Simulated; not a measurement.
# TeW: magnetic states, part 2 of 3

The task, for TeW: relax the cell, then find which magnetic order is lowest, then follow the energy without spin against volume.

DFT PBEsol, scalar-relativistic, plane waves, PAW. The steps go on from the part before.

## Step 3: Full relaxation

Input file input.yaml:

```yaml
crystal:
  lattice:
    - [3.9040621473, 0.0, 0.0]
    - [-1.9520310737, 3.3810169975, 0.0]
    - [0.0, 0.0, 6.0512963283]
  atoms:
    - { symbol: W, position: [0.0, 0.0, 0.0] }
    - { symbol: W, position: [0.0, 0.0, 0.5] }
    - { symbol: Te, position: [0.3333333333, 0.6666666667, 0.25] }
    - { symbol: Te, position: [0.6666666667, 0.3333333333, 0.75] }
basis:
  ecutwfc: 420
kpoints:
  mp_grid: { grid: [12, 12, 8] }
hamiltonian:
  xc: pbesol
scf:
  occupations: { method: gaussian, width: 0.1 }
output:
  forces: true
  stress: true
  eigenvalues: true
  write_density: true
  write_potential: true
  elf: true
  volumetric_format: npy
relax:
  adjacent_minimum: "off"
  f_tol: 0.01
  max_steps: 80
  cell: { stress_tol: 0.05 }
```

Run with:

```sh
$ dft run input.yaml --threads 1 --pin off --max-ram 2560MiB --backend cpu --events-out ev --progress --plain --runs-dir out
```

Standard output:

```text
Warning: RAYON_NUM_THREADS=1 ignored (pool sized by the plan → 1); use --threads N
Engine: dft, x86_64-unknown-linux-gnu
Pseudopotentials: kind: paw
Pseudopotential: W, paw, valence charge 14, recommended cutoff 420 eV (normal), W.paw
Pseudopotential: Te, paw, valence charge 16, recommended cutoff 420 eV (normal), Te.paw
Functional definition: PBEsol
  exchange = pbesol_x
  correlation = pbesol_c
Crystal: 4 atoms, lattice volume = 79.875 Å³
Basis set: ecut = 420 eV, 1533 PW (Γ), exchange–correlation on 54×54×90 points (8 copies of the dense FFT grid, shifted against one another)
Bands: 36, of which v1, the nominal top of the filled ones, is band 30 counted from 1 (29 counted from 0)
Symmetry: 24 space group operations
Space group: P63/mmc (ITA 194), of the structure as read, at distance tolerance 4.3e-5 Å
k-points: 95 of 1152
Non-local potential: W, projectors of the file, l = 0: 3, l = 1: 2, l = 2: 2, l = 3: 1
Non-local potential: Te, projectors of the file, l = 0: 2, l = 1: 2, l = 2: 2, l = 3: 2
PAW form: soft (Blöchl's): semilocal exchange-correlation on the pseudo side does not see the compensation charge
PAW frozen core: W, regenerated for the run's functional, and the local potential with it (the file was generated under x = pbe(κ = 0.804, μ = 0.2195149727645171), c = pbe(β = 0.06672455060314922))
PAW frozen core: Te, regenerated for the run's functional, and the local potential with it (the file was generated under x = pbe(κ = 0.804, μ = 0.2195149727645171), c = pbe(β = 0.06672455060314922))
PAW one-centre angular grid: W, 590 points (default); XC on 64 Gauss nodes
PAW one-centre angular grid: Te, 590 points (default); XC on 64 Gauss nodes
Initial density: superposition of atomic densities (neutral atoms: chi_scale 0, normalization atom), corrected by the library's trained network
Initial wavefunctions: pseudopotential atomic-orbital guess
Functional: x = pbesol(κ = 0.804, μ = 0.12345679012345678), c = pbesol(β = 0.046)
SCF iter   1: F=—  HF=-34312.280167 eV  |F-HF|=—  |Δ(HF+E_count)|=         —  Δρ=6.29e-3  dr2=2.13e-2  ethr=1.77e-3  ⟨swp⟩=5.8  Hψ=15013  notcnv=0
preconditioner: auto → Kerker (q_TF=auto, 2.601 Å⁻¹)  [metal: Δε(μ)=0.006 eV  Ē_g=7.070 eV  σ=0.100 eV  W_gap=0.04  n_scr=22 (ndim 8)  ℏωp=20.4 eV  f_vac=0.000  D(μ)=6.75/eV (n_scr^D=96)]
SCF iter   2: F=—  HF=-34312.277173 eV  |F-HF|=—  |Δ(HF+E_count)|=   2.99e-3  Δρ=3.51e-3  dr2=6.65e-3  ethr=3.55e-5  ⟨swp⟩=1.1  Hψ=4194  notcnv=0
SCF iter   3: F=—  HF=-34312.276231 eV  |F-HF|=—  |Δ(HF+E_count)|=   9.42e-4  Δρ=5.08e-4  dr2=2.11e-4  ethr=1.11e-5  ⟨swp⟩=2.0  Hψ=4189  notcnv=0
SCF iter   4: F=—  HF=-34312.276198 eV  |F-HF|=—  |Δ(HF+E_count)|=   3.23e-5  Δρ=1.14e-4  dr2=8.88e-6  ethr=3.51e-7  ⟨swp⟩=2.0  Hψ=4369  notcnv=0
SCF iter   5: F=—  HF=-34312.276199 eV  |F-HF|=—  |Δ(HF+E_count)|=   7.78e-7  Δρ=2.63e-5  dr2=7.00e-7  ethr=1.48e-8  ⟨swp⟩=2.2  Hψ=4432  notcnv=0
SCF iter   6: F=-34312.276199 eV  HF=-34312.276199 eV  |F-HF|=8.01e-9  |Δ(HF+E_count)|=   2.62e-9  Δρ=7.93e-6  dr2=7.17e-8  ethr=1.67e-10  ⟨swp⟩=12.3  Hψ=23602  notcnv=0
SCF 1 converged in 6 iterations: F = -34312.276199 eV  dr2 = 7.17e-8
relax step   1: F+E_penalty+E_count = -34312.27619907 eV  Δ(F+E_penalty+E_count) = +0.000e0 eV  max|allowed force component| = 1.475e-17 eV/Å  Δτ_max = 0.0000 Å  P = +5.833 GPa  Ω = 79.875 Å³  (6 SCF iters, dr2 threshold 1.00e-7 eV, accepted)
Crystal: 4 atoms, lattice volume = 86.364 Å³
Basis set: ecut = 420 eV, 1663 PW (Γ), exchange–correlation on 54×54×90 points (8 copies of the dense FFT grid, shifted against one another)
Initial density: handed on by an earlier stage of this run
Initial wavefunctions: those handed on with the density
iter 1 solved again at ethr=9.35e-5 eV; its pass at ethr=3.10e-3 eV (dr2=5.61e-2 eV) is discarded
SCF iter   1: F=—  HF=-34312.647055 eV  |F-HF|=—  |Δ(HF+E_count)|=         —  Δρ=1.02e-2  dr2=5.57e-2  ethr=9.35e-5  ⟨swp⟩=1.0  Hψ=19586  notcnv=0
preconditioner: auto → Kerker (q_TF=auto, 2.568 Å⁻¹)  [metal: Δε(μ)=0.027 eV  Ē_g=6.693 eV  σ=0.100 eV  W_gap=0.15  n_scr=22 (ndim 8)  ℏωp=19.6 eV  f_vac=0.006  D(μ)=5.00/eV (n_scr^D=42)]
SCF iter   2: F=—  HF=-34312.640319 eV  |F-HF|=—  |Δ(HF+E_count)|=   6.74e-3  Δρ=5.79e-3  dr2=1.87e-2  ethr=9.28e-5  ⟨swp⟩=1.0  Hψ=3420  notcnv=0
SCF iter   3: F=—  HF=-34312.637469 eV  |F-HF|=—  |Δ(HF+E_count)|=   2.85e-3  Δρ=5.97e-4  dr2=3.38e-4  ethr=3.12e-5  ⟨swp⟩=2.0  Hψ=4212  notcnv=0
SCF iter   4: F=—  HF=-34312.637556 eV  |F-HF|=—  |Δ(HF+E_count)|=   8.65e-5  Δρ=1.66e-4  dr2=3.82e-5  ethr=5.64e-7  ⟨swp⟩=2.5  Hψ=5438  notcnv=0
SCF iter   5: F=—  HF=-34312.637565 eV  |F-HF|=—  |Δ(HF+E_count)|=   9.30e-6  Δρ=5.70e-5  dr2=4.20e-6  ethr=6.37e-8  ⟨swp⟩=2.5  Hψ=5267  notcnv=0
SCF iter   6: F=-34312.637565 eV  HF=-34312.637566 eV  |F-HF|=1.04e-7  |Δ(HF+E_count)|=   6.29e-7  Δρ=1.66e-5  dr2=3.01e-7  ethr=6.67e-10  ⟨swp⟩=9.2  Hψ=25901  notcnv=0
SCF 2 converged in 6 iterations: F = -34312.637565 eV  dr2 = 3.01e-7
relax step   2: F+E_penalty+E_count = -34312.63756545 eV  Δ(F+E_penalty+E_count) = -3.614e-1 eV  max|allowed force component| = 1.070e-17 eV/Å  Δτ_max = 0.0000 Å  P = -5.489 GPa  Ω = 86.364 Å³  energy of the carried Pulay correction = -1.773e-3 eV  (6 SCF iters, dr2 threshold 4.00e-7 eV, accepted)
Crystal: 4 atoms, lattice volume = 90.726 Å³
Basis set: ecut = 420 eV, 1741 PW (Γ), exchange–correlation on 54×54×90 points (8 copies of the dense FFT grid, shifted against one another)
iter 1 solved again at ethr=4.80e-5 eV; its pass at ethr=3.10e-3 eV (dr2=2.88e-2 eV) is discarded
SCF iter   1: F=—  HF=-34313.047539 eV  |F-HF|=—  |Δ(HF+E_count)|=         —  Δρ=6.60e-3  dr2=2.90e-2  ethr=4.80e-5  ⟨swp⟩=1.0  Hψ=19364  notcnv=0
preconditioner: auto → Kerker (q_TF=auto, 2.547 Å⁻¹)  [metal: Δε(μ)=0.009 eV  Ē_g=6.470 eV  σ=0.100 eV  W_gap=0.05  n_scr=22 (ndim 8)  ℏωp=19.1 eV  f_vac=0.009  D(μ)=5.78/eV (n_scr^D=60)]
SCF iter   2: F=—  HF=-34313.042943 eV  |F-HF|=—  |Δ(HF+E_count)|=   4.60e-3  Δρ=3.78e-3  dr2=9.82e-3  ethr=4.80e-5  ⟨swp⟩=1.0  Hψ=3420  notcnv=0
SCF iter   3: F=—  HF=-34313.040799 eV  |F-HF|=—  |Δ(HF+E_count)|=   2.14e-3  Δρ=5.26e-4  dr2=3.16e-4  ethr=1.64e-5  ⟨swp⟩=2.0  Hψ=4098  notcnv=0
SCF iter   4: F=—  HF=-34313.040831 eV  |F-HF|=—  |Δ(HF+E_count)|=   3.16e-5  Δρ=1.50e-4  dr2=3.29e-5  ethr=5.26e-7  ⟨swp⟩=2.3  Hψ=4512  notcnv=0
SCF iter   5: F=—  HF=-34313.040841 eV  |F-HF|=—  |Δ(HF+E_count)|=   9.95e-6  Δρ=4.19e-5  dr2=2.46e-6  ethr=5.49e-8  ⟨swp⟩=2.0  Hψ=4390  notcnv=0
SCF iter   6: F=-34313.040841 eV  HF=-34313.040841 eV  |F-HF|=8.01e-8  |Δ(HF+E_count)|=   6.14e-7  Δρ=1.43e-5  dr2=2.79e-7  ethr=6.67e-10  ⟨swp⟩=11.7  Hψ=26006  notcnv=0
SCF 3 converged in 6 iterations: F = -34313.040841 eV  dr2 = 2.79e-7
relax step   3: F+E_penalty+E_count = -34313.04084109 eV  Δ(F+E_penalty+E_count) = -4.033e-1 eV  max|allowed force component| = 3.867e-18 eV/Å  Δτ_max = 0.0000 Å  P = -11.116 GPa  Ω = 90.726 Å³  energy of the carried Pulay correction = -2.835e-3 eV  (6 SCF iters, dr2 threshold 4.00e-7 eV, accepted)
[... 11 lines left out ...]
relax step   4: F+E_penalty+E_count = -34313.49819438 eV  Δ(F+E_penalty+E_count) = -4.574e-1 eV  max|allowed force component| = 3.325e-18 eV/Å  Δτ_max = 0.0000 Å  P = -8.423 GPa  Ω = 89.020 Å³  energy of the carried Pulay correction = -2.397e-3 eV  (6 SCF iters, dr2 threshold 4.00e-7 eV, accepted)
[... 12 lines left out ...]
relax step   5: F+E_penalty+E_count = -34313.70629096 eV  Δ(F+E_penalty+E_count) = -2.081e-1 eV  max|allowed force component| = 5.204e-18 eV/Å  Δτ_max = 0.0000 Å  P = -0.434 GPa  Ω = 84.714 Å³  energy of the carried Pulay correction = -1.271e-3 eV  (7 SCF iters, dr2 threshold 4.00e-7 eV, accepted)
[... 11 lines left out ...]
relax step   6: F+E_penalty+E_count = -34313.71451391 eV  Δ(F+E_penalty+E_count) = -8.223e-3 eV  max|allowed force component| = 4.770e-18 eV/Å  Δτ_max = 0.0000 Å  P = -0.419 GPa  Ω = 84.473 Å³  energy of the carried Pulay correction = -1.210e-3 eV  (6 SCF iters, dr2 threshold 4.00e-7 eV, accepted)
[... 12 lines left out ...]
relax step   7: F+E_penalty+E_count = -34313.71487259 eV  Δ(F+E_penalty+E_count) = -3.587e-4 eV  max|allowed force component| = 2.891e-18 eV/Å  Δτ_max = 0.0000 Å  P = -0.037 GPa  Ω = 84.261 Å³  energy of the carried Pulay correction = -1.153e-3 eV  (6 SCF iters, dr2 threshold 4.00e-7 eV, accepted)
[... 11 lines left out ...]
relax step   8: F+E_penalty+E_count = -34313.71960516 eV  Δ(F+E_penalty+E_count) = -4.733e-3 eV  max|allowed force component| = 2.602e-18 eV/Å  Δτ_max = 0.0000 Å  P = +0.065 GPa  Ω = 84.261 Å³  stress off target by 1.23e-1 GPa  SCF on the basis re-selected at this cell (its energy is not comparable with the rows above)  (6 SCF iters)
[... 13 lines left out ...]
relax step   9: F+E_penalty+E_count = -34313.71963112 eV  Δ(F+E_penalty+E_count) = -2.596e-5 eV  max|allowed force component| = 4.554e-18 eV/Å  Δτ_max = 0.0000 Å  P = +0.003 GPa  Ω = 84.310 Å³  energy of the carried Pulay correction = -1.298e-5 eV  (6 SCF iters, accepted)
iter 1 solved again at ethr=6.07e-9 eV; its pass at ethr=3.10e-3 eV (dr2=3.64e-6 eV) is discarded
SCF iter   1: F=—  HF=-34313.719663 eV  |F-HF|=—  |Δ(HF+E_count)|=         —  Δρ=1.26e-6  dr2=2.16e-10  ethr=6.07e-9  ⟨swp⟩=4.1  Hψ=25980  notcnv=0
preconditioner: auto → Kerker (q_TF=auto, 2.578 Å⁻¹)  [metal: Δε(μ)=0.006 eV  Ē_g=7.004 eV  σ=0.100 eV  W_gap=0.03  n_scr=22 (ndim 8)  ℏωp=19.8 eV  f_vac=0.005  D(μ)=4.04/eV (n_scr^D=28)]
SCF iter   2: F=—  HF=-34313.719642 eV  |F-HF|=—  |Δ(HF+E_count)|=   2.10e-5  Δρ=7.16e-7  dr2=6.66e-11  ethr=1.00e-12  ⟨swp⟩=3.1  Hψ=7478  notcnv=0
iter 3 did not close the SCF: its close was put off for the readings that it lacked (scf_convergence_deferred on its scf_iter line)
SCF iter   3: F=-34313.719642 eV  HF=-34313.719642 eV  |F-HF|=1.46e-11  |Δ(HF+E_count)|=  5.82e-11  Δρ=1.10e-7  dr2=4.30e-12  ethr=1.00e-12  ⟨swp⟩=1.0  Hψ=3420  notcnv=0
iter 4 did not close the SCF: its close was put off for the readings that it lacked (scf_convergence_deferred on its scf_iter line)
SCF iter   4: F=-34313.719642 eV  HF=-34313.719642 eV  |F-HF|=7.28e-12  |Δ(HF+E_count)|=  7.28e-12  Δρ=2.92e-8  dr2=1.10e-12  ethr=1.00e-12  ⟨swp⟩=1.0  Hψ=3420  notcnv=0
iter 5 did not close the SCF: its close was put off for the readings that it lacked (scf_convergence_deferred on its scf_iter line)
SCF iter   5: F=-34313.719642 eV  HF=-34313.719642 eV  |F-HF|=7.28e-12  |Δ(HF+E_count)|=  1.46e-11  Δρ=1.13e-8  dr2=1.04e-13  ethr=1.00e-12  ⟨swp⟩=1.0  Hψ=3420  notcnv=0
iter 6 did not close the SCF: its close was put off for the readings that it lacked (scf_convergence_deferred on its scf_iter line)
SCF iter   6: F=-34313.719642 eV  HF=-34313.719642 eV  |F-HF|=0.00e0  |Δ(HF+E_count)|=  7.28e-12  Δρ=3.00e-9  dr2=5.33e-15  ethr=1.00e-12  ⟨swp⟩=1.0  Hψ=3420  notcnv=0
SCF iter   7: F=-34313.719642 eV  HF=-34313.719642 eV  |F-HF|=2.18e-11  |Δ(HF+E_count)|=  7.28e-12  Δρ=6.89e-10  dr2=2.71e-16  ethr=1.00e-12  ⟨swp⟩=2.8  Hψ=10200  notcnv=0
SCF 10 converged in 7 iterations: F = -34313.719642 eV  dr2 = 2.71e-16
relax step  10: F+E_penalty+E_count = -34313.71964246 eV  Δ(F+E_penalty+E_count) = -1.134e-5 eV  max|allowed force component| = 2.241e-18 eV/Å  Δτ_max = 0.0000 Å  P = +0.003 GPa  Ω = 84.310 Å³  stress off target by 5.23e-3 GPa  SCF on the basis re-selected at this cell (its energy is not comparable with the rows above)  (7 SCF iters)
basis re-selected at this cell: Δ(F+E_penalty+E_count) = -1.134e-5 eV, ΔP = -0.000 GPa vs the last step (what re-selecting the basis moved, of the pressure what is left beyond the Pulay correction that the steps carried, after the strain that the cell walked since its last selection, with what the two solves' SCF thresholds leave and, on support functions, any second-order correction that the steps lacked; it is no measure of the basis error at this ecutwfc). This SCF's stress stands 5.23e-3 GPa from its target on what of the cell is left free (relax.cell.stress_tol is 5.00e-2 GPa) and its largest allowed force component is 2.24e-18 eV/Å (relax.f_tol is 1.00e-2 eV/Å): within both
SCF converged after 7 iterations
Free energy (F): -34313.719642 eV
Harris-Foulkes:  -34313.719642 eV  (|F-HF|=2.18e-11)
Internal energy: -34313.699424 eV  (E = F + TS)
E sigma→0 (E₀):  -34313.709533 eV
Entropy (-TS):   -0.020219 eV (-5.055 meV/atom)
Fermi energy:    16.604264 eV
--- Per-component energies (eV) ---
  E_band       = -637.776369
  E_kinetic    = 1270.863433
  E_local      = -3525.360580  (includes V_loc(G=0)·N_el)
  E_nonlocal   = -603.291732
  E_hartree    = 1964.487690
  E_xc         = -778.182409
  E_vxc        = -687.387011  (∫ρ·V_xc dr)
  E_paw        = -26046.368814  (= ΣΔE_a)
  E_vpaw       = -1021.575373  (= ΣTr[D̂ρ^β])
  E_aug_tail   = -0.000486  (compensation charges beyond the density's cutoff)
  E_ewald      = -6597.039740
  E_core_change = 1.193215  (= ΣΔE_core)
  E_smearing   = -0.020219  (= −TS)
  E_closure    = 0.000000  (closes the sum)
  Σ components = -34313.719642   (vs F -34313.719642, Δ=0.00e0)
--- Forces (eV/Å), atoms counted from 1 ---
  atom   1  W      0.00000000    -0.00000000     0.00000000
  atom   2  W      0.00000000     0.00000000     0.00000000
  atom   3  Te    -0.00000000    -0.00000000     0.00000000
  atom   4  Te     0.00000000     0.00000000    -0.00000000
  max |Σ_I F_I| component: 2.89e-19 eV/Å
--- Stress (GPa, compression-positive) ---
        0.005232      -0.000000       0.000000
       -0.000000       0.005232       0.000000
        0.000000       0.000000      -0.000339
  P = ⅓ Tr σ = 0.0034 GPa (0.034 kbar)
--- Band table (eV; the first three rows and the last of 95) ---
  k-point 0: bands = ["-57.3633", "-57.2317", "-22.4828", "-21.7788", "-21.7788", "-21.5854", "-21.5854", "-21.2850", "-21.2850", "-21.2725", "-21.2725", "-21.2637", "-21.2572", "-21.1795", "-21.1795", "-21.1778", "-21.1778", "-20.9020", "2.1694", "5.3799", "9.7229", "10.5341", "10.5341", "12.0439", "13.5879", "13.5879", "14.6258", "14.6258", "15.7623", "15.7623", "16.6237", "17.9005", "19.4841", "19.4841", "19.5891", "21.0135"]
  k-point 1: bands = ["-57.3583", "-57.2368", "-22.4280", "-21.7718", "-21.7718", "-21.5934", "-21.5934", "-21.2835", "-21.2835", "-21.2712", "-21.2712", "-21.2658", "-21.2568", "-21.1802", "-21.1802", "-21.1792", "-21.1792", "-20.9654", "2.2514", "5.1520", "10.0191", "10.6204", "10.6204", "12.2844", "13.6976", "13.6976", "14.1262", "14.1262", "16.1413", "16.1445", "16.1445", "17.9317", "19.1136", "19.1136", "20.0500", "21.4249"]
  k-point 2: bands = ["-57.3442", "-57.2512", "-22.2702", "-21.7517", "-21.7517", "-21.6155", "-21.6155", "-21.2811", "-21.2795", "-21.2795", "-21.2687", "-21.2687", "-21.2559", "-21.1824", "-21.1824", "-21.1822", "-21.1822", "-21.1338", "2.4924", "4.6154", "10.7579", "10.8760", "10.8760", "12.9638", "13.3206", "13.3206", "14.0214", "14.0214", "15.1871", "16.3717", "16.3717", "17.8338", "18.8422", "18.8422", "20.9289", "21.1163"]
  k-point 94: bands = ["-57.2977", "-57.2977", "-21.7540", "-21.7540", "-21.6656", "-21.6656", "-21.6235", "-21.6235", "-21.2733", "-21.2733", "-21.2683", "-21.2683", "-21.2498", "-21.2498", "-21.2383", "-21.2383", "-21.2104", "-21.2104", "4.1493", "4.1493", "10.1994", "10.1994", "10.7616", "10.7616", "13.0383", "13.0383", "15.7454", "15.7454", "15.8016", "15.8016", "17.2380", "17.2380", "17.2561", "17.2561", "21.1420", "21.1420"]
--- Relaxed structure (8 steps of the walk, 8 accepted, 2 SCFs on fresh bases) ---
  F+E_penalty+E_count = -34313.71964246 eV   max|allowed force component| = 2.241e-18 eV/Å   (the final SCF, on the basis selected at the relaxed cell)
  cell:  # Å, volume = 84.3097 Å³
    - [4.353761437295888, 3.219262636443781e-11, -2.6066421684077844e-18]
    - [-2.1768807186758234, 3.7704680066991934, 1.3033210842205837e-18]
    - [-4.040295361031026e-18, -1.5433495429121012e-33, 5.135911956604235]
  atoms:
    - { symbol: W, position: [2.128947497256451e-34, 1.7296588669401803e-34, 7.658307703439966e-35] }
    - { symbol: W, position: [-9.62964972193618e-35, -2.981658938752075e-34, 0.5] }
    - { symbol: Te, position: [0.33333333333333326, 0.6666666666666667, 0.25] }
    - { symbol: Te, position: [0.6666666666666666, 0.3333333333333334, 0.75] }
```

Run time: 2.8 min. Hardware: 1 thread of Intel Xeon at 2.70GHz, shared host; peak memory 0.54 GiB.

Step by step:

```csv
step,energy from step 1 (eV/cell),largest force component (eV/Å),pressure (GPa),volume (Å³)
1,0.0000,0.0000,5.83,79.88
2,-0.3614,0.0000,-5.49,86.36
3,-0.7646,0.0000,-11.12,90.73
4,-1.2220,0.0000,-8.42,89.02
5,-1.4301,0.0000,-0.43,84.71
6,-1.4383,0.0000,-0.42,84.47
7,-1.4387,0.0000,-0.04,84.26
8,-1.4434,0.0000,0.07,84.26
9,-1.4434,0.0000,0.00,84.31
10,-1.4434,0.0000,0.00,84.31
```

Step 1 is the start. Steps 8, 10 each repeat the geometry before them on a plane-wave basis chosen anew, so the energy can jump there without any move.

|  | before | after | change |
| --- | --- | --- | --- |
| a (Å) | 3.904 | 4.354 | +11.5 % |
| b (Å) | 3.904 | 4.354 | +11.5 % |
| c (Å) | 6.051 | 5.136 | -15.1 % |
| volume (Å³/atom) | 19.97 | 21.08 | +5.6 % |
| shortest distance (Å) | 2.715 | 2.568 | -5.4 % |
| space group (0.01 Å) | P6_3/mmc | P6_3/mmc | same |

Forces and stress were held to the start's 24 operations: a distortion of lower symmetry was not tested.

Density in a lattice plane of the grid's cell (edges 4.35 and 5.14 Å, at 0.000 of the third edge), which holds W.

Values in e/Å³, 12 rows by 10 columns:
```
5.13 3.59 0.83 0.26 0.18 0.17 0.18 0.26 0.83 3.59
1.66 0.96 0.37 0.25 0.22 0.22 0.22 0.24 0.37 0.96
0.61 0.47 0.30 0.25 0.24 0.25 0.24 0.25 0.31 0.47
1.66 0.96 0.37 0.25 0.22 0.22 0.22 0.24 0.37 0.96
5.13 3.59 0.83 0.26 0.18 0.17 0.18 0.26 0.83 3.59
3.58 5.07 1.41 0.28 0.16 0.14 0.16 0.28 1.41 5.07
5.13 3.59 0.83 0.26 0.18 0.17 0.18 0.26 0.83 3.59
1.66 0.96 0.37 0.24 0.22 0.22 0.22 0.25 0.37 0.96
0.61 0.47 0.31 0.25 0.24 0.25 0.24 0.25 0.30 0.47
1.66 0.96 0.37 0.24 0.22 0.22 0.22 0.25 0.37 0.96
5.13 3.59 0.83 0.26 0.18 0.17 0.18 0.26 0.83 3.59
3.58 5.07 1.41 0.28 0.16 0.14 0.16 0.28 1.41 5.07
```
Columns run along the first of these edges and rows up along the second, over one cell in 10 and 12 even steps from the bottom left corner. Atoms in the plane (fractional): W at (0.00, 0.00), W at (1.00, 0.50).

ELF in the same plane.

Ten even steps from '0' (0.00) to '9' (0.69):
```
36995333333333335996
99963334444444333699
98533355555555533358
55444566665666654445
55555667665667665555
55444566665666654445
98533355555555533358
99963334444444333699
36995333333333335996
02896333322233336982
36995333333333335996
99963334444444333699
98533355555555533358
55444566665666654445
55555667665667665555
55444566665666654445
98533355555555533358
99963334444444333699
36995333333333335996
02896333322233336982
```
Columns run along the first of these edges and rows up along the second, over one cell in 20 and 20 even steps from the bottom left corner. Atoms in the plane (fractional): W at (0.00, 0.00), W at (1.00, 0.50).

Both are smooth fields of the valence electrons: close to the nuclei they are not physical.

Maxima of ELF outside the ion cores: 0.62 beside Te, off the lines to its neighbours, 1.3 Å from Te; 0.62 on the Te–W line, 1.2 Å from Te.

## Step 4: Magnetic start: large parallel starting moments

Input file input.yaml:

```yaml
crystal:
  lattice:
    - [4.3537614373, 0.0, 0.0]
    - [-2.1768807187, 3.7704680067, 0.0]
    - [0.0, 0.0, 5.1359119566]
  atoms:
    - { symbol: W, position: [0.0, 0.0, 0.0], spin: 2.5 }
    - { symbol: W, position: [0.0, 0.0, 0.5], spin: 2.5 }
    - { symbol: Te, position: [0.3333333333, 0.6666666667, 0.25] }
    - { symbol: Te, position: [0.6666666667, 0.3333333333, 0.75] }
basis:
  ecutwfc: 420
kpoints:
  mp_grid: { grid: [12, 12, 8] }
hamiltonian:
  xc: pbesol
scf:
  occupations: { method: gaussian, width: 0.1 }
  lower_state_search: "off"
output:
  forces: true
  stress: true
  eigenvalues: true
  populations: true
magnetization:
  spin_polarized: true
```

Run with:

```sh
$ dft run input.yaml --threads 1 --pin off --max-ram 2560MiB --backend cpu --events-out ev --progress --plain --runs-dir out
```

Standard output (excerpt; [...] marks lines left out):

```text
Warning: RAYON_NUM_THREADS=1 ignored (pool sized by the plan → 1); use --threads N
[...]
Pseudopotentials: kind: paw
Pseudopotential: W, paw, valence charge 14, recommended cutoff 420 eV (normal), W.paw
Pseudopotential: Te, paw, valence charge 16, recommended cutoff 420 eV (normal), Te.paw
Functional definition: PBEsol
[...]
Crystal: 4 atoms, lattice volume = 84.310 Å³
Basis set: ecut = 420 eV, 1691 PW (Γ), exchange–correlation on 60×60×72 points (8 copies of the dense FFT grid, shifted against one another)
[...]
WARN: the starting moments were not kept: the SCF closed with an absolute magnetisation of 2.3e-5 μB, where they sum to 5 μB in size (2 sites). That is at most 0.1 of that sum. Measured as dr2_m measures the in/out step, that magnetisation stands 5.4e-11 eV from none, at or under the [...]
  atom   2  W     -0.00000000     0.00000000     0.00000000
  atom   3  Te    -0.00000000    -0.00000000    -0.00000000
  atom   4  Te     0.00000000     0.00000000     0.00000000
[...]
--- Stress (GPa, compression-positive) ---
        0.005240      -0.000000      -0.000000
       -0.000000       0.005240       0.000000
       -0.000000       0.000000      -0.000254
  P = ⅓ Tr σ = 0.0034 GPa (0.034 kbar)
--- Band table (eV; the first three rows and the last of 190) ---
[...]
--- Löwdin populations: 4 sites ---
  site symbol       q [e]    m [muB]
     0      W     14.0905    -0.0000
     1      W     14.0905    -0.0000
     2     Te     15.7118     0.0000
     3     Te     15.7118     0.0000
  spilling = 0.006588 (of n_electrons = 60.000000)
```

Run time: 90 s. Hardware: 1 thread of Intel Xeon at 2.70GHz, shared host; peak memory 0.68 GiB.

Read-out: -8578.4274 eV/atom at zero smearing, pressure 0.00 GPa and no gap on the mesh. The moments have vanished. The log warns that the starting moments were lost.

(Part 2 of 3 ends here.)
